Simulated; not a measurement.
# SrOs: a trial structure relaxed, part 3 of 3

The task: take a trial cell of SrOs to zero force and stress.

DFT PBE, scalar-relativistic, plane waves, PAW.

## 6. Changed: ecutwfc 200 eV, hubbard.sites [{species: Os, l: d, u_eff: 6.0}], hubbard.double_counting amf

input.yaml reads:

```yaml
crystal:
  lattice:
    - [3.1449881554, 0.0, 0.0]
    - [-1.5724940777, 2.7236396372, 0.0]
    - [0.0, 0.0, 9.9674764995]
  atoms:
    - { symbol: Sr, position: [0.0, 0.0, 0.0] }
    - { symbol: Sr, position: [0.0, 0.0, 0.5] }
    - { symbol: Os, position: [0.6666666667, 0.3333333333, 0.75] }
    - { symbol: Os, position: [0.3333333333, 0.6666666667, 0.25] }
basis:
  ecutwfc: "200 eV"
kpoints:
  mp_grid: { grid: [18, 18, 6] }
hamiltonian:
  xc: pbe
  hubbard: { sites: [{ species: Os, l: d, u_eff: 6.0 }], double_counting: amf }
scf:
  occupations: { method: gaussian, width: 0.1 }
output:
  forces: true
  eigenvalues: true
  stress: true
relax:
  adjacent_minimum: "off"
  f_tol: 0.01
  max_steps: 80
  cell: { stress_tol: 0.05 }
```

Launch:

```bash
$ dft run input.yaml --threads 1 --pin off --max-ram 2048MiB --backend cpu --events-out ev --progress --plain --runs-dir out
```

Standard output:

```text
Warning: basis.ecutwfc = 200 eV is below the records' recommended 420 eV, and the density's cutoff is lower with it unless basis.ecutrho_ratio is high enough to keep the records' density cutoff: compare with a run at a higher cutoff
Warning: RAYON_NUM_THREADS=1 ignored (pool sized by the plan → 1); use --threads N
The last accepted step is kept in <dir> (removed where the run ends without a failure and the disk answers)
Sr: projections on atomic orbitals take those of the free atom [Ar 3d10] 4s2 4p6 5s2, of charge +0.00 (hamiltonian.pseudopotentials.projection_atoms); the dataset's partial waves leave at most 2.8e-6 of an orbital's norm unspanned inside its sphere
Os: projections on atomic orbitals take those of the free atom [Kr 4d10 4f14] 5s2 5p6 5d6 6s2, of charge +0.00 (hamiltonian.pseudopotentials.projection_atoms); the dataset's partial waves leave at most 7.8e-5 of an orbital's norm unspanned inside its sphere
Engine: dft, aarch64-unknown-linux-gnu
Pseudopotentials: kind: paw
Pseudopotential: Sr, paw, valence charge 10, recommended cutoff 420 eV (normal), Sr.paw
Pseudopotential: Os, paw, valence charge 16, recommended cutoff 420 eV (normal), Os.paw
Functional definition: PBE
  parameter kappa = 0.804
  parameter beta = 0.06672455060314922
  exchange = pbe_x(kappa = kappa, mu = beta*pi^2/3)
  correlation = pbe_c(beta = beta)
Crystal: 4 atoms, lattice volume = 85.380 Å³
Basis set: ecut = 200 eV, 563 PW (Γ), exchange–correlation on 30×30×96 points (8 copies of the dense FFT grid, shifted against one another)
Bands: 32, of which v1, the nominal top of the filled ones, is band 26 counted from 1 (25 counted from 0)
Symmetry: 24 space group operations
Space group: P63/mmc (ITA 194), of the structure as read, at distance tolerance 4.4e-5 Å
k-points: 148 of 1944
Non-local potential: Sr, projectors of the file, l = 0: 3, l = 1: 2, l = 2: 2
Non-local potential: Os, projectors of the file, l = 0: 3, l = 1: 2, l = 2: 2, l = 3: 1
PAW form: soft (Blöchl's): semilocal exchange-correlation on the pseudo side does not see the compensation charge
PAW one-centre angular grid: Sr, 110 points (default); XC on 64 Gauss nodes
PAW one-centre angular grid: Os, 590 points (default); XC on 64 Gauss nodes
Initial density: superposition of atomic densities (chi_scale 0.1, normalization cell, long waves of neutral atoms under a Hubbard term (reshape's long-wave potential 0.00 eV rms, cloud 3.39 Å wide))
Initial wavefunctions: pseudopotential atomic-orbital guess
Functional: x = pbe(κ = 0.804, μ = 0.2195149727645171), c = pbe(β = 0.06672455060314922)
SCF iter   1: F=—  HF=-29852.767039 eV  |F-HF|=—  |Δ(HF+E_count)|=         —  Δρ=2.19e-1  dr2=1.29e2  ethr=3.10e-3  ⟨swp⟩=5.7  Hψ=19763  notcnv=0
preconditioner: auto → Kerker (q_TF=auto, 2.512 Å⁻¹)  [metal: Δε(μ)=0.008 eV  Ē_g=10.292 eV  σ=0.100 eV  W_gap=0.05  n_scr=24 (ndim 8)  ℏωp=22.7 eV  f_vac=0.000  D(μ)=5.94/eV (n_scr^D=64)]
SCF iter   2: F=—  HF=-29838.410647 eV  |F-HF|=—  |Δ(HF+E_count)|=    1.44e1  Δρ=6.37e-2  dr2=2.99e0  ethr=3.10e-3  ⟨swp⟩=3.2  Hψ=12625  notcnv=0  defer=82
SCF iter   3: F=—  HF=-29838.637018 eV  |F-HF|=—  |Δ(HF+E_count)|=   2.26e-1  Δρ=4.08e-2  dr2=9.30e-1  ethr=3.10e-3  ⟨swp⟩=2.0  Hψ=6298  notcnv=0  defer=116
SCF iter   4: F=—  HF=-29838.989741 eV  |F-HF|=—  |Δ(HF+E_count)|=   3.53e-1  Δρ=1.38e-2  dr2=5.31e-1  ethr=1.79e-3  ⟨swp⟩=2.5  Hψ=9850  notcnv=0  defer=165
SCF iter   5: F=—  HF=-29838.918951 eV  |F-HF|=—  |Δ(HF+E_count)|=   7.08e-2  Δρ=2.73e-3  dr2=1.50e-2  ethr=1.02e-3  ⟨swp⟩=1.5  Hψ=6097  notcnv=0  defer=160
SCF iter   6: F=—  HF=-29838.924319 eV  |F-HF|=—  |Δ(HF+E_count)|=   5.37e-3  Δρ=9.98e-4  dr2=1.84e-3  ethr=2.89e-5  ⟨swp⟩=1.9  Hψ=5143  notcnv=0  defer=160
SCF iter   7: F=—  HF=-29838.924501 eV  |F-HF|=—  |Δ(HF+E_count)|=   1.82e-4  Δρ=1.87e-4  dr2=5.66e-5  ethr=3.53e-6  ⟨swp⟩=1.9  Hψ=5256  notcnv=0  defer=157
SCF iter   8: F=—  HF=-29838.924504 eV  |F-HF|=—  |Δ(HF+E_count)|=   2.51e-6  Δρ=3.01e-5  dr2=7.92e-7  ethr=1.09e-7  ⟨swp⟩=2.0  Hψ=6093  notcnv=0  defer=155
SCF iter   9: F=-29838.924504 eV  HF=-29838.924504 eV  |F-HF|=7.96e-9  |Δ(HF+E_count)|=   2.61e-7  Δρ=8.27e-6  dr2=5.61e-8  ethr=1.92e-10  ⟨swp⟩=9.5  Hψ=21471  notcnv=0
SCF 1 converged in 9 iterations: F = -29838.924504 eV  dr2 = 5.61e-8
relax step   1: F+E_penalty+E_count = -29838.92450386 eV  Δ(F+E_penalty+E_count) = +0.000e0 eV  max|allowed force component| = 1.388e-17 eV/Å  Δτ_max = 0.0000 Å  P = +1.123 GPa  Ω = 85.380 Å³  (9 SCF iters, dr2 threshold 1.00e-7 eV, accepted)
[... from here on, the SCF cycles and remarks between the steps are left out ...]
relax step   2: F+E_penalty+E_count = -29836.87427050 eV  Δ(F+E_penalty+E_count) = +2.050e0 eV  max|allowed force component| = 3.701e-17 eV/Å  Δτ_max = 0.0000 Å  P = -11.385 GPa  Ω = 87.713 Å³  energy of the carried Pulay correction = -1.306e0 eV  (7 SCF iters, dr2 threshold 4.00e-7 eV, rejected (line search))
relax step   3: F+E_penalty+E_count = -29838.80401958 eV  Δ(F+E_penalty+E_count) = +1.205e-1 eV  max|allowed force component| = 1.156e-17 eV/Å  Δτ_max = 0.0000 Å  P = +0.093 GPa  Ω = 85.618 Å³  energy of the carried Pulay correction = -1.320e-1 eV  (10 SCF iters, accepted)
relax step   4: F+E_penalty+E_count = -29838.79113823 eV  Δ(F+E_penalty+E_count) = +1.288e-2 eV  max|allowed force component| = 1.781e-16 eV/Å  Δτ_max = 0.0000 Å  P = -0.011 GPa  Ω = 85.636 Å³  energy of the carried Pulay correction = -1.449e-1 eV  (3 SCF iters, dr2 threshold 2.55e-8 eV, accepted)
relax step   5: F+E_penalty+E_count = -29838.92958491 eV  Δ(F+E_penalty+E_count) = -1.384e-1 eV  max|allowed force component| = 2.082e-16 eV/Å  Δτ_max = 0.0000 Å  P = +0.857 GPa  Ω = 85.636 Å³  stress off target by 2.38e0 GPa  SCF on the basis re-selected at this cell (its energy is not comparable with the rows above)  (8 SCF iters)
relax step   6: F+E_penalty+E_count = -29838.83146895 eV  Δ(F+E_penalty+E_count) = +9.812e-2 eV  max|allowed force component| = 3.099e-16 eV/Å  Δτ_max = 0.0000 Å  P = +0.358 GPa  Ω = 85.820 Å³  energy of the carried Pulay correction = -1.038e-1 eV  (5 SCF iters, dr2 threshold 4.00e-7 eV, accepted)
relax step   7: F+E_penalty+E_count = -29838.78410420 eV  Δ(F+E_penalty+E_count) = +4.736e-2 eV  max|allowed force component| = 9.714e-17 eV/Å  Δτ_max = 0.0000 Å  P = +0.085 GPa  Ω = 85.883 Å³  energy of the carried Pulay correction = -1.512e-1 eV  (3 SCF iters, dr2 threshold 3.47e-7 eV, accepted)
relax step   8: F+E_penalty+E_count = -29838.76942603 eV  Δ(F+E_penalty+E_count) = +1.468e-2 eV  max|allowed force component| = 1.365e-16 eV/Å  Δτ_max = 0.0000 Å  P = +0.000 GPa  Ω = 85.902 Å³  energy of the carried Pulay correction = -1.659e-1 eV  (3 SCF iters, dr2 threshold 3.38e-8 eV, accepted)
relax step   9: F+E_penalty+E_count = -29838.94615851 eV  Δ(F+E_penalty+E_count) = -1.767e-1 eV  max|allowed force component| = 1.110e-16 eV/Å  Δτ_max = 0.0000 Å  P = +0.584 GPa  Ω = 85.902 Å³  stress off target by 1.63e0 GPa  SCF on the basis re-selected at this cell (its energy is not comparable with the rows above)  (8 SCF iters)
relax step  10: F+E_penalty+E_count = -29838.84075286 eV  Δ(F+E_penalty+E_count) = +1.054e-1 eV  max|allowed force component| = 9.714e-17 eV/Å  Δτ_max = 0.0000 Å  P = +0.222 GPa  Ω = 86.077 Å³  energy of the carried Pulay correction = -1.083e-1 eV  (5 SCF iters, dr2 threshold 4.00e-7 eV, accepted)
relax step  11: F+E_penalty+E_count = -29838.78967375 eV  Δ(F+E_penalty+E_count) = +5.108e-2 eV  max|allowed force component| = 7.401e-17 eV/Å  Δτ_max = 0.0000 Å  P = +0.008 GPa  Ω = 86.147 Å³  energy of the carried Pulay correction = -1.594e-1 eV  (4 SCF iters, dr2 threshold 1.59e-7 eV, accepted)
relax step  12: F+E_penalty+E_count = -29838.94880582 eV  Δ(F+E_penalty+E_count) = -1.591e-1 eV  max|allowed force component| = 7.864e-17 eV/Å  Δτ_max = 0.0000 Å  P = +0.321 GPa  Ω = 86.147 Å³  stress off target by 1.18e0 GPa  SCF on the basis re-selected at this cell (its energy is not comparable with the rows above)  (8 SCF iters)
relax step  13: F+E_penalty+E_count = -29838.83005705 eV  Δ(F+E_penalty+E_count) = +1.187e-1 eV  max|allowed force component| = 1.457e-16 eV/Å  Δτ_max = 0.0000 Å  P = +0.001 GPa  Ω = 86.331 Å³  energy of the carried Pulay correction = -1.202e-1 eV  (5 SCF iters, dr2 threshold 4.00e-7 eV, accepted)
relax step  14: F+E_penalty+E_count = -29838.96765401 eV  Δ(F+E_penalty+E_count) = -1.376e-1 eV  max|allowed force component| = 1.527e-16 eV/Å  Δτ_max = 0.0000 Å  P = +0.160 GPa  Ω = 86.331 Å³  stress off target by 9.52e-1 GPa  SCF on the basis re-selected at this cell (its energy is not comparable with the rows above)  (8 SCF iters)
relax step  15: F+E_penalty+E_count = -29838.87542027 eV  Δ(F+E_penalty+E_count) = +9.223e-2 eV  max|allowed force component| = 1.365e-16 eV/Å  Δτ_max = 0.0000 Å  P = -0.026 GPa  Ω = 86.473 Å³  energy of the carried Pulay correction = -9.299e-2 eV  (5 SCF iters, dr2 threshold 4.00e-7 eV, accepted)
relax step  16: F+E_penalty+E_count = -29838.94659438 eV  Δ(F+E_penalty+E_count) = -7.117e-2 eV  max|allowed force component| = 1.457e-16 eV/Å  Δτ_max = 0.0000 Å  P = +0.011 GPa  Ω = 86.473 Å³  stress off target by 7.65e-1 GPa  SCF on the basis re-selected at this cell (its energy is not comparable with the rows above)  (7 SCF iters)
relax step  17: F+E_penalty+E_count = -29838.97056842 eV  Δ(F+E_penalty+E_count) = -2.397e-2 eV  max|allowed force component| = 8.789e-17 eV/Å  Δτ_max = 0.0000 Å  P = +0.141 GPa  Ω = 86.456 Å³  energy of the carried Pulay correction = +2.368e-2 eV  (4 SCF iters, dr2 threshold 4.00e-7 eV, accepted)
relax step  18: F+E_penalty+E_count = -29838.91633043 eV  Δ(F+E_penalty+E_count) = +5.424e-2 eV  max|allowed force component| = 1.527e-16 eV/Å  Δτ_max = 0.0000 Å  P = -0.014 GPa  Ω = 86.527 Å³  energy of the carried Pulay correction = -3.059e-2 eV  (3 SCF iters, dr2 threshold 1.97e-7 eV, accepted)
relax step  19: F+E_penalty+E_count = -29838.94894310 eV  Δ(F+E_penalty+E_count) = -3.261e-2 eV  max|allowed force component| = 1.480e-16 eV/Å  Δτ_max = 0.0000 Å  P = -0.045 GPa  Ω = 86.527 Å³  stress off target by 6.32e-1 GPa  SCF on the basis re-selected at this cell (its energy is not comparable with the rows above)  (7 SCF iters)
relax step  20: F+E_penalty+E_count = -29838.95313710 eV  Δ(F+E_penalty+E_count) = -4.194e-3 eV  max|allowed force component| = 9.946e-17 eV/Å  Δτ_max = 0.0000 Å  P = +0.008 GPa  Ω = 86.531 Å³  energy of the carried Pulay correction = +4.012e-3 eV  (4 SCF iters, dr2 threshold 4.00e-7 eV, accepted)
relax step  21: F+E_penalty+E_count = -29838.95592756 eV  Δ(F+E_penalty+E_count) = -2.790e-3 eV  max|allowed force component| = 9.946e-17 eV/Å  Δτ_max = 0.0000 Å  P = -0.026 GPa  Ω = 86.531 Å³  stress off target by 4.54e-1 GPa  SCF on the basis re-selected at this cell (its energy is not comparable with the rows above)  (7 SCF iters)
relax step  22: F+E_penalty+E_count = -29838.95429775 eV  Δ(F+E_penalty+E_count) = +1.630e-3 eV  max|allowed force component| = 8.558e-17 eV/Å  Δτ_max = 0.0000 Å  P = -0.037 GPa  Ω = 86.540 Å³  energy of the carried Pulay correction = -1.726e-3 eV  (3 SCF iters, dr2 threshold 4.00e-7 eV, accepted)
relax step  23: F+E_penalty+E_count = -29838.95228266 eV  Δ(F+E_penalty+E_count) = +2.015e-3 eV  max|allowed force component| = 9.252e-17 eV/Å  Δτ_max = 0.0000 Å  P = -0.017 GPa  Ω = 86.540 Å³  stress off target by 3.13e-1 GPa  SCF on the basis re-selected at this cell (its energy is not comparable with the rows above)  (7 SCF iters)
relax step  24: F+E_penalty+E_count = -29838.96879634 eV  Δ(F+E_penalty+E_count) = -1.651e-2 eV  max|allowed force component| = 1.850e-16 eV/Å  Δτ_max = 0.0000 Å  P = +0.115 GPa  Ω = 86.524 Å³  energy of the carried Pulay correction = +1.647e-2 eV  (3 SCF iters, dr2 threshold 2.45e-7 eV, accepted)
relax step  25: F+E_penalty+E_count = -29838.92987485 eV  Δ(F+E_penalty+E_count) = +3.892e-2 eV  max|allowed force component| = 1.810e-16 eV/Å  Δτ_max = 0.0000 Å  P = -0.192 GPa  Ω = 86.575 Å³  energy of the carried Pulay correction = -2.243e-2 eV  (3 SCF iters, dr2 threshold 5.08e-8 eV, rejected (line search))
relax step  26: F+E_penalty+E_count = -29838.95368393 eV  Δ(F+E_penalty+E_count) = +1.511e-2 eV  max|allowed force component| = 8.095e-17 eV/Å  Δτ_max = 0.0000 Å  P = -0.003 GPa  Ω = 86.543 Å³  energy of the carried Pulay correction = +1.355e-3 eV  (6 SCF iters, accepted)
relax step  27: F+E_penalty+E_count = -29838.95299519 eV  Δ(F+E_penalty+E_count) = +6.887e-4 eV  max|allowed force component| = 8.095e-17 eV/Å  Δτ_max = 0.0000 Å  P = +0.003 GPa  Ω = 86.543 Å³  stress off target by 1.94e-1 GPa  SCF on the basis re-selected at this cell (its energy is not comparable with the rows above)  (7 SCF iters)
relax step  28: F+E_penalty+E_count = -29838.95248161 eV  Δ(F+E_penalty+E_count) = +5.136e-4 eV  max|allowed force component| = 1.758e-16 eV/Å  Δτ_max = 0.0000 Å  P = +0.004 GPa  Ω = 86.547 Å³  energy of the carried Pulay correction = -5.343e-4 eV  (3 SCF iters, dr2 threshold 9.42e-8 eV, accepted)
relax step  29: F+E_penalty+E_count = -29838.95025587 eV  Δ(F+E_penalty+E_count) = +2.226e-3 eV  max|allowed force component| = 1.758e-16 eV/Å  Δτ_max = 0.0000 Å  P = +0.006 GPa  Ω = 86.547 Å³  stress off target by 1.46e-1 GPa  SCF on the basis re-selected at this cell (its energy is not comparable with the rows above)  (7 SCF iters)
relax step  30: F+E_penalty+E_count = -29838.94900204 eV  Δ(F+E_penalty+E_count) = +1.254e-3 eV  max|allowed force component| = 1.596e-16 eV/Å  Δτ_max = 0.0000 Å  P = +0.003 GPa  Ω = 86.552 Å³  energy of the carried Pulay correction = -1.266e-3 eV  (3 SCF iters, dr2 threshold 5.31e-8 eV, accepted)
relax step  31: F+E_penalty+E_count = -29838.95356818 eV  Δ(F+E_penalty+E_count) = -4.566e-3 eV  max|allowed force component| = 1.480e-16 eV/Å  Δτ_max = 0.0000 Å  P = +0.001 GPa  Ω = 86.552 Å³  stress off target by 1.19e-1 GPa  SCF on the basis re-selected at this cell (its energy is not comparable with the rows above)  (7 SCF iters)
relax step  32: F+E_penalty+E_count = -29838.95277161 eV  Δ(F+E_penalty+E_count) = +7.966e-4 eV  max|allowed force component| = 1.388e-16 eV/Å  Δτ_max = 0.0000 Å  P = -0.001 GPa  Ω = 86.555 Å³  energy of the carried Pulay correction = -8.043e-4 eV  (3 SCF iters, dr2 threshold 3.54e-8 eV, accepted)
relax step  33: F+E_penalty+E_count = -29838.95141488 eV  Δ(F+E_penalty+E_count) = +1.357e-3 eV  max|allowed force component| = 1.434e-16 eV/Å  Δτ_max = 0.0000 Å  P = +0.014 GPa  Ω = 86.555 Å³  stress off target by 7.22e-2 GPa  SCF on the basis re-selected at this cell (its energy is not comparable with the rows above)  (6 SCF iters)
relax step  34: F+E_penalty+E_count = -29838.94918993 eV  Δ(F+E_penalty+E_count) = +2.225e-3 eV  max|allowed force component| = 2.544e-17 eV/Å  Δτ_max = 0.0000 Å  P = -0.002 GPa  Ω = 86.559 Å³  energy of the carried Pulay correction = -2.229e-3 eV  (4 SCF iters, dr2 threshold 1.30e-8 eV, accepted)
relax step  35: F+E_penalty+E_count = -29838.95315674 eV  Δ(F+E_penalty+E_count) = -3.967e-3 eV  max|allowed force component| = 2.313e-17 eV/Å  Δτ_max = 0.0000 Å  P = +0.010 GPa  Ω = 86.559 Å³  stress off target by 4.89e-2 GPa  SCF on the basis re-selected at this cell (its energy is not comparable with the rows above)  (6 SCF iters)
basis re-selected at this cell: Δ(F+E_penalty+E_count) = -3.967e-3 eV, ΔP = +0.012 GPa vs the last step (what re-selecting the basis moved, of the pressure what is left beyond the Pulay correction that the steps carried, after the strain that the cell walked since its last selection, with what the two solves' SCF thresholds leave and, on support functions, any second-order correction that the steps lacked; it is no measure of the basis error at this ecutwfc). This SCF's stress stands 4.89e-2 GPa from its target on what of the cell is left free (relax.cell.stress_tol is 5.00e-2 GPa) and its largest allowed force component is 2.31e-17 eV/Å (relax.f_tol is 1.00e-2 eV/Å): within both
SCF converged after 6 iterations
Free energy (F): -29838.953157 eV
Harris-Foulkes:  -29838.953157 eV  (|F-HF|=7.28e-12)
Internal energy: -29838.944688 eV  (E = F + TS)
E sigma→0 (E₀):  -29838.948922 eV
Entropy (-TS):   -0.008469 eV (-2.117 meV/atom)
Fermi energy:    14.811613 eV
--- Per-component energies (eV) ---
  E_band       = -514.154132
  E_kinetic    = 1620.329833
  E_local      = -3677.334255  (includes V_loc(G=0)·N_el)
  E_nonlocal   = 381.783023
  E_hartree    = 1270.302042
  E_xc         = -877.807717
  E_vxc        = -890.563328  (∫ρ·V_xc dr)
  E_hubbard    = -2.054120  (on-site DFT+U / exact-exchange correction)
  E_vhub       = -4.108245  (the Hubbard potential's part of the band-sum identity)
  E_paw        = -23398.154807  (= ΣΔE_a)
  E_vpaw       = -484.873420  (= ΣTr[D̂ρ^β])
  E_aug_tail   = 0.007983  (compensation charges beyond the density's cutoff)
  E_ewald      = -5156.016669
  E_smearing   = -0.008469  (= −TS)
  E_closure    = 0.000000  (closes the sum)
  Σ components = -29838.953157   (vs F -29838.953157, Δ=0.00e0)
DFT+U double counting: amf (around mean field; hamiltonian.hubbard.double_counting)
--- Forces (eV/Å), atoms counted from 1 ---
  atom   1  Sr    -0.00000000    -0.00000000    -0.00000000
  atom   2  Sr     0.00000000     0.00000000    -0.00000000
  atom   3  Os    -0.00000000     0.00000000    -0.00000000
  atom   4  Os     0.00000000     0.00000000     0.00000000
  max |Σ_I F_I| component: 1.85e-17 eV/Å
--- Stress (GPa, compression-positive) ---
        0.039184      -0.000000      -0.000000
       -0.000000       0.039184      -0.000000
       -0.000000      -0.000000      -0.048924
  P = ⅓ Tr σ = 0.0098 GPa (0.098 kbar)
--- Band table (eV; the first three rows and the last of 148) ---
  k-point 0: bands = ["-72.5792", "-72.5571", "-31.3092", "-31.3092", "-31.1193", "-31.1193", "-30.3612", "-30.0089", "-20.4496", "-20.4330", "-2.4778", "-2.3417", "-1.5891", "-1.5891", "-1.5854", "-1.5854", "8.5535", "9.7064", "11.9402", "12.7317", "13.6339", "13.7443", "13.7443", "13.8580", "13.8580", "14.5289", "14.5289", "14.5335", "14.5335", "16.6235", "17.3153", "17.9368"]
[... 3 lines left out ...]
Occupation matrices written to <dir>
--- Relaxed structure (22 steps of the walk, 20 accepted, 13 SCFs on fresh bases) ---
  F+E_penalty+E_count = -29838.95315674 eV   max|allowed force component| = 2.313e-17 eV/Å   (the final SCF, on the basis selected at the relaxed cell)
  cell:  # Å, volume = 86.5592 Å³
    - [3.1913404176759648, -5.974111114160502e-32, -3.668120594515561e-34]
    - [-1.5956702088379824, 2.7637818738314266, 9.378688642371743e-34]
    - [-1.1625451040328335e-33, 2.7610446220779784e-33, 9.813782261352888]
  atoms:
    - { symbol: Sr, position: [-3.9958114087568876e-33, 4.5713963014434874e-35, -5.803623931407413e-37] }
    - { symbol: Sr, position: [-4.100396590493003e-33, -6.840981776379666e-35, 0.4999999999999999] }
    - { symbol: Os, position: [0.6666666666666666, 0.33333333333333326, 0.7499999999999998] }
    - { symbol: Os, position: [0.33333333333333326, 0.6666666666666666, 0.24999999999999994] }
```

It took 5.6 min on 1 thread of Arm Neoverse V1, shared host; peak memory 0.48 GiB.

```
    run     ending                                        energy change  pressure (GPa)  gap (eV)  force (eV/Å)  cycles     time
 step 5  converged                                                    0             0.0      0.00          0.00       -     84 s
variant  converged  +3.32 eV/atom (U changed: no physical gain or loss)             0.0      0.00          0.00       -  5.6 min
```

Changing the cutoff and Hubbard U moves the energy by +3.32 eV/atom, and the final volume goes from 85.78 to 86.56 Å³. The U term adds an energy of its own, so the shift says nothing about which run is better. The log warns that the cutoff is under what these potentials recommend, so the shift holds truncation error.

## 7. Results

The summary covers parts 1 to 3. Changes of volume or cell count from the first structure of part 1.

| quantity | value |
| --- | --- |
| symmetry at the end (tolerance 0.05 Å) | space group P6_3/mmc (No. 194) |
| conventional cell | a = 3.160 Å, b = 3.160 Å, c = 9.921 Å, α = 90.00°, β = 90.00°, γ = 120.00° |
| volume | 21.44 Å³/atom |
| energy over the elements | +1.33 eV/atom |
| gap on the mesh | none (metal) |

**Reading.** The space group P6_3/mmc (No. 194) is kept, and the volume per atom shrinks by 39.2 % from the first guess. With a positive formation energy it can't be a ground state. No finished test with a distortion of lower symmetry is shown, so the end may be a saddle point. Spin-orbit coupling is left out for Os. Other magnetic orders were not searched.
